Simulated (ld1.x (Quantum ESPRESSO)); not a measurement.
# An ultrasoft potential for silver, from input to tests

Aim: build the potential from the settings below, then test how well it stands in for the atom: other configurations, scattering, ghost states and the plane-wave cutoff that it needs.

Method: ld1.x (Quantum ESPRESSO) 7.5, LDA (PW92), scalar-relativistic.

### 1 Starting point

Typed settings, in words:

* element: silver (Ag, Z = 47)
* type: ultrasoft
* frozen core: [Kr]
* valence charge: 11
* reference configuration: 4d10 5s1 5p0
* partial waves: 5s (bound): rcut 1.75, rcutus 2.20 bohr; 5s channel at 0.55 Ry: rcut 1.75, rcutus 2.20 bohr; 5p (bound, empty): rcut 3.10, rcutus 4.35 bohr; 5p channel at 0.4 Ry: rcut 3.10, rcutus 4.35 bohr; 4d (bound): rcut 1.95, rcutus 2.05 bohr; 4d channel at 0.55 Ry: rcut 1.95, rcutus 2.05 bohr
* local potential: all-electron potential smoothed inside 2.25 bohr (lloc = -1)
* core correction: Bessel-smoothed model core inside 1.55 bohr
* augmentation charge: built from norm-conserving waves at rcut, not smoothed further

The outer shells as boxes (Hund's rule for the drawing; the calculation is spin-unpolarised):

```
[Kr] core
4d [↑↓][↑↓][↑↓][↑↓][↑↓]
5s [↑ ]
5p [  ][  ][  ]
```

The nodes and maxima of the atom's own shells, from an earlier all-electron run, set the scale for the radii.

All-electron outer shells of the reference configuration (LDA (PW92), scalar-relativistic, ld1.x):

```
shell  level (eV)  outermost node (bohr)  outermost maximum (bohr)
   4s      -95.08                   0.44                      0.82
   4p      -58.67                   0.44                      0.87
   4d       -7.66                   0.43                      1.04
   5s       -4.71                   1.11                      2.49
   5p       -0.84                   1.25                      3.67
```

### 2 Generating the potential

Ag.in reads:

```
 &input
   title='Ag', zed=47., rel=1, dft='PW', iswitch=3,
   config='[Kr] 4d10 5s1 5p0',
   nld=3, rlderiv=4.70, eminld=-3.0, emaxld=5.0, deld=0.02
 /
 &inputp
   pseudotype=3, tm=.true., lloc=-1, rcloc=2.25,
   nlcc=.true., new_core_ps=.true., rcore=1.55,
   file_pseudopw='Ag.UPF', file_wfcaegen='ae.wfc', file_wfcncgen='nc.wfc', file_beta='beta', file_chi='chi', file_wfcusgen='us.wfc'
 /
6
5S  1  0   1.00   0.00  1.75  2.20  0.0
5S  1  0   0.00   0.55  1.75  2.20  0.0
5P  2  1   0.00   0.00  3.10  4.35  0.0
5P  2  1   0.00   0.40  3.10  4.35  0.0
4D  3  2  10.00   0.00  1.95  2.05  0.0
4D  3  2   0.00   0.55  1.95  2.05  0.0
 &test
   configts(1)='4d10 5s1 5p0'
 /
```

On the command line:

```
$ ld1.x < Ag.in > Ag.out
```

The output, Ag.out (without the banner and most projector matrices):

```text
     Program LD1 v.7.5
     --------------------------- All-electron run ----------------------------

     Ag
     scalar relativistic calculation

     atomic number is 47.00
     dft =PW   lsd =0 sic =0 latt =0  beta=0.20 tr2=1.0E-14
     Exchange-correlation= PW
                           (   1   4   0   0   0   0   0)
     mesh =1237 r(mesh) =  99.46963 a.u. xmin = -7.00 dx = 0.01250
     1 Ry =  13.60569312 eV, c = 137.03599908

     n l     nl                  e(Ry)          e(Ha)          e(eV)
     1 0     1S 1( 2.00)     -1859.4407      -929.7204    -25298.9802
     2 0     2S 1( 2.00)      -273.8436      -136.9218     -3725.8315
     2 1     2P 1( 6.00)      -245.7925      -122.8962     -3344.1767
     3 0     3S 1( 2.00)       -50.1677       -25.0839      -682.5665
     3 1     3P 1( 6.00)       -40.9541       -20.4770      -557.2086
     4 0     4S 1( 2.00)        -6.9881        -3.4940       -95.0776
     4 1     4P 1( 6.00)        -4.3120        -2.1560       -58.6679
     3 2     3D 1(10.00)       -26.3780       -13.1890      -358.8904
     4 2     4D 1(10.00)        -0.5632        -0.2816        -7.6622
     5 0     5S 1( 1.00)        -0.3464        -0.1732        -4.7129
     5 1     5P 1( 0.00)        -0.0619        -0.0310        -0.8425

     final scf error:  5.3E-15 reached in  25 iterations

     Etot =  -10622.268280 Ry,   -5311.134140 Ha, -144523.322487 eV

     Ekin =   11032.477641 Ry,    5516.238821 Ha,  150104.505170 eV
     Encl =  -25685.717747 Ry,  -12842.858874 Ha, -349471.993312 eV
     Eh   =    4319.225217 Ry,    2159.612608 Ha,   58766.052826 eV
     Exc  =    -288.253390 Ry,    -144.126695 Ha,   -3921.887172 eV

     normalization and overlap integrals

     s(1S/1S) =  1.000000  <r> =   0.0311  <r2> =    0.0013  r(max) =   0.0202
     s(2S/2S) =  1.000000  <r> =   0.1351  <r2> =    0.0215  r(max) =   0.1136
     s(2P/2P) =  1.000000  <r> =   0.1177  <r2> =    0.0169  r(max) =   0.0907
     s(3S/3S) =  1.000000  <r> =   0.3692  <r2> =    0.1559  r(max) =   0.3328
     s(3P/3P) =  1.000000  <r> =   0.3681  <r2> =    0.1574  r(max) =   0.3246
     s(4S/4S) =  1.000000  <r> =   0.9112  <r2> =    0.9421  r(max) =   0.8186
     s(4P/4P) =  1.000000  <r> =   1.0003  <r2> =    1.1495  r(max) =   0.8714
     s(3D/3D) =  1.000000  <r> =   0.3460  <r2> =    0.1427  r(max) =   0.2725
     s(4D/4D) =  1.000000  <r> =   1.4213  <r2> =    2.5206  r(max) =   1.0381
     s(5S/5S) =  1.000000  <r> =   3.1088  <r2> =   11.2422  r(max) =   2.4902
     s(5P/5P) =  1.000000  <r> =   5.0009  <r2> =   30.4738  r(max) =   3.6688

     ------------------------ End of All-electron run ------------------------

     --------------------- Generating US pseudopotential ---------------------

      Generating local potential from pseudized AE potential:
      Matching radius rcloc =   2.2500

      Local pseudo, rcloc= 2.225 Estimated cut-off energy=     5.06 Ry

      Computing core charge for nlcc:

       r > 1.57 : true rho core
      Core charge pseudized with two Bessel functions
      Integrated core pseudo-charge :   8.76

      Wfc   5S  rcut= 1.733  Using Troullier-Martins method
      Wfc-us  5S rcutus= 2.225  Estimated cut-off energy=     8.64 Ry

      Wfc   5S  rcut= 1.733  Using Troullier-Martins method
      Wfc-us  5S rcutus= 2.225  Estimated cut-off energy=     9.87 Ry

      Wfc   5P  rcut= 3.080  Using Troullier-Martins method
      Wfc-us  5P rcutus= 4.370  Estimated cut-off energy=     4.00 Ry

      Wfc   5P  rcut= 3.080  Using Troullier-Martins method
      Wfc-us  5P rcutus= 4.370  Estimated cut-off energy=     6.21 Ry

      Wfc   4D  rcut= 1.964  Using Troullier-Martins method
      Wfc-us  4D rcutus= 2.064  Estimated cut-off energy=    27.64 Ry

      Wfc   4D  rcut= 1.964  Using Troullier-Martins method
      Wfc-us  4D rcutus= 2.064  Estimated cut-off energy=    45.84 Ry

     ------------------- End of pseudopotential generation -------------------

     [... the all-electron block is printed once more ...]


     Computing logarithmic derivative in   4.68152
     Computing logarithmic derivative in   4.68152
     Computing the partial wave expansion
     R is outside the sphere for l=    0 j= 0.00
     R is outside the sphere for l=    0 j= 0.00
     R is outside the sphere for l=    1 j= 0.00
     R is outside the sphere for l=    1 j= 0.00
     R is outside the sphere for l=    2 j= 0.00
     R is outside the sphere for l=    2 j= 0.00

     ---------------------- Testing the pseudopotential ----------------------

     Ag
     scalar relativistic calculation

     atomic number is 47.00   valence charge is 11.00
     dft =PW   lsd =0 sic =0 latt =0  beta=0.20 tr2=1.0E-14
     mesh =1237 r(mesh) =  99.46963 xmin = -7.00 dx = 0.01250

     n l     nl             e AE (Ry)        e PS (Ry)    De AE-PS (Ry)
     3 2     4D   1(10.00)       -0.56316       -0.56316        0.00000
     1 0     5S   1( 1.00)       -0.34639       -0.34640        0.00000
     2 1     5P   1( 0.00)       -0.06192       -0.06193        0.00000

     eps = 5.0E-15  iter =  3

     Etot =  -10622.268280 Ry,   -5311.134140 Ha, -144523.322487 eV
     Etotps =   -88.531530 Ry,     -44.265765 Ha,   -1204.532829 eV

     Ekin =      25.737200 Ry,      12.868600 Ha,     350.172446 eV
     Encl =    -161.239242 Ry,     -80.619621 Ha,   -2193.771642 eV
     Ehrt =      71.193137 Ry,      35.596569 Ha,     968.631977 eV
     Ecxc =     -29.261685 Ry,     -14.630843 Ha,    -398.125511 eV
     (Ecc =     -13.293091 Ry,      -6.646546 Ha,    -180.861720 eV)
     Epseu=       5.039060 Ry,       2.519530 Ha,      68.559901 eV

     ---------------------- End of pseudopotential test ----------------------
```

Run time: 0.92 s. Hardware: 1 thread of Neoverse-V2, shared host. (Generation and the later configuration tests together.)

Partial waves on a coarse radial grid (AE all-electron, PS pseudo):

```
r (bohr)    5s AE   5s PS
   0.217   0.1322  0.0328
   0.435  -0.0152  0.0718
   0.652  -0.2611  0.1213
   0.870  -0.2133  0.1839
   1.088  -0.0200  0.2583
   1.305   0.1867  0.3401
   1.522   0.3564  0.4229
   1.740   0.4791  0.4994
   1.957   0.5581  0.5612
   2.175   0.6028  0.6028
   2.392   0.6210  0.6210
   2.610   0.6199  0.6199
   2.827   0.6052  0.6052
   3.045   0.5811  0.5811
   3.262   0.5509  0.5509
   3.480   0.5170  0.5170
   3.697   0.4813  0.4813
   3.915   0.4449  0.4449
   4.132   0.4091  0.4091
   4.350   0.3742  0.3742
   4.567   0.3410  0.3410
   4.785   0.3095  0.3095
   5.002   0.2802  0.2802
   5.220   0.2528  0.2528
   5.437   0.2276  0.2276
   5.655   0.2044  0.2044
```

### 3 Transferability test

Ag.test.in reads:

```
 &input
   title='Ag', zed=47., rel=1, dft='PW', iswitch=2,
   config='[Kr] 4d10 5s1 5p0'
 /
 &test
   file_pseudo='Ag.UPF', nconf=10,
   configts(1)='4d10 5s1 5p0',
   configts(2)='4d10 5s0 5p0',
   configts(3)='4d9 5s0 5p0',
   configts(4)='4d8 5s0 5p0',
   configts(5)='4d10 5s0.5 5p0',
   configts(6)='4d9 5s1 5p1',
   configts(7)='4d9 5s1 5p0',
   configts(8)='4d9 5s2 5p0',
   configts(9)='4d10 5s1 5p0', lsdts(9)=1,
   configts(10)='4d9 5s0 5p0', lsdts(10)=1
 /
```

On the command line:

```
$ ld1.x < Ag.test.in > Ag.test.out
```

Ag.test.out, the pseudopotential blocks:

```text
     ---------------------- Testing the pseudopotential ----------------------

     Ag
     scalar relativistic calculation

     atomic number is 47.00   valence charge is 11.00
     dft =PW   lsd =0 sic =0 latt =0  beta=0.20 tr2=1.0E-14
     mesh =1237 r(mesh) =  99.46963 xmin = -7.00 dx = 0.01250

     n l     nl             e AE (Ry)        e PS (Ry)    De AE-PS (Ry)
     3 2     4D   1(10.00)       -0.56316       -0.56316        0.00000
     1 0     5S   1( 1.00)       -0.34639       -0.34640        0.00000
     2 1     5P   1( 0.00)       -0.06192       -0.06193        0.00000

     eps = 5.0E-15  iter =  3

     Etot =  -10622.268280 Ry,   -5311.134140 Ha, -144523.322487 eV
     Etotps =   -88.531530 Ry,     -44.265765 Ha,   -1204.532829 eV

     Ekin =      25.737200 Ry,      12.868600 Ha,     350.172446 eV
     Encl =    -161.239242 Ry,     -80.619621 Ha,   -2193.771642 eV
     Ehrt =      71.193137 Ry,      35.596569 Ha,     968.631977 eV
     Ecxc =     -29.261685 Ry,     -14.630843 Ha,    -398.125511 eV
     (Ecc =     -13.293091 Ry,      -6.646546 Ha,    -180.861720 eV)
     Epseu=       5.039060 Ry,       2.519530 Ha,      68.559901 eV

     ---------------------- End of pseudopotential test ----------------------
```

9 tests gave no usable energy difference (4d10 5s0 5p0; 4d9 5s0 5p0; 4d8 5s0 5p0; 4d10 5s0.5 5p0; others); the test run stopped with "negative rho".

### 4 Logarithmic derivatives

Taken from the files of the generation run. The phase is arctan(r·u′/u) with u = r·R, unwrapped, with energies in Ry. A pole is an energy at which the radial function vanishes at the test radius. The pseudo phase is shifted by a multiple of π to meet the all-electron one at the reference energy. Levels narrower than the energy grid can be missing from the poles. Left out: p, where the overlap operator is not positive , so their phases aren't trusted. The last column is the largest difference on the grid between −1 and +1 Ry.

| channel | radius (bohr) | reference (Ry) | poles AE | poles PS | window around the reference with phases within 0.05 rad (Ry) | largest difference near zero (rad) |
| --- | --- | --- | --- | --- | --- | --- |
| s | 4.68 | -0.35 | -0.20, 1.87 | -0.20, 1.85, 2.19 | below 2.1 | 0.001 |
| d | 4.68 | -0.56 | -0.55, 1.19, 3.67 | -0.55, -0.01, 1.42, 4.75 | below -0.1 | 3.041 |

Phases (rad) along the scan:

```
E (Ry)    d AE     d PS    s AE     s PS
 -3.00   1.449    1.449   1.442    1.442
 -2.52   1.439    1.439   1.429    1.429
 -2.04   1.424    1.424   1.411    1.411
 -1.56   1.404    1.405   1.383    1.383
 -1.08   1.373    1.373   1.328    1.328
 -0.60   1.232    1.232   1.091    1.091
 -0.12  -1.938   -1.965  -1.651   -1.651
  0.36  -2.895   -5.680  -1.987   -1.987
  0.84  -4.545   -7.577  -3.953   -3.954
  1.32  -4.755   -7.827  -4.574   -4.575
  1.80  -4.927   -7.936  -4.700   -4.703
  2.28  -6.276   -8.077  -4.778   -7.902
  2.76  -7.659   -8.870  -4.885   -8.011
  3.24  -7.796  -10.689  -5.364   -8.388
  3.72  -7.860  -10.881  -7.514  -10.599
  4.20  -7.916  -10.949  -7.739  -10.869
  4.68  -8.004  -10.990  -7.808  -10.944
```

### 5 Plane-wave convergence, by spherical Bessel functions

This step uses the generator's waves and projectors in a separate script. Basis: spherical Bessel functions vanishing at 20 bohr, q² up to the cutoff; potential fixed at the reference.

Even at 400 Ry an occupied level stays 246 mRy from its reference, so no cutoffs are read; the levels have long settled, so the basis size isn't the cause: the level found isn't the valence state, or the test fails for this file. The overlap operator is not positive in p (lowest eigenvalue -6.398), so the test is not defined there. The ghost test is not conclusive.

### 6 Summary of results

| quantity | value |
| --- | --- |
| cutoffs | not determined |
| bound ghosts | not determined |
| configuration tests | no usable energy difference |
| largest phase difference near zero energy, channels read | 3.041 rad |
| lowest eigenvalue of the overlap (Bessel basis) | -6.398 (p) |

The overlap operator is not positive definite in p, so a plane-wave run would break down once the basis is large enough. The test run broke off, so later configurations gave nothing; no test gave an energy difference. Even at 400 Ry an occupied level stays 246 mRy from its reference, so no cutoffs are read; the levels have long settled, so the basis size isn't the cause: the level found isn't the valence state, or the test fails for this file. Ghosts could not be judged. Of the channels read, d scatters worst near zero energy, by up to 3.04 rad. A step near π is an extra or missing state, not a misfit of shape. The pseudo curves have a pole with no partner nearby in the atom's: d at -0.01 Ry.
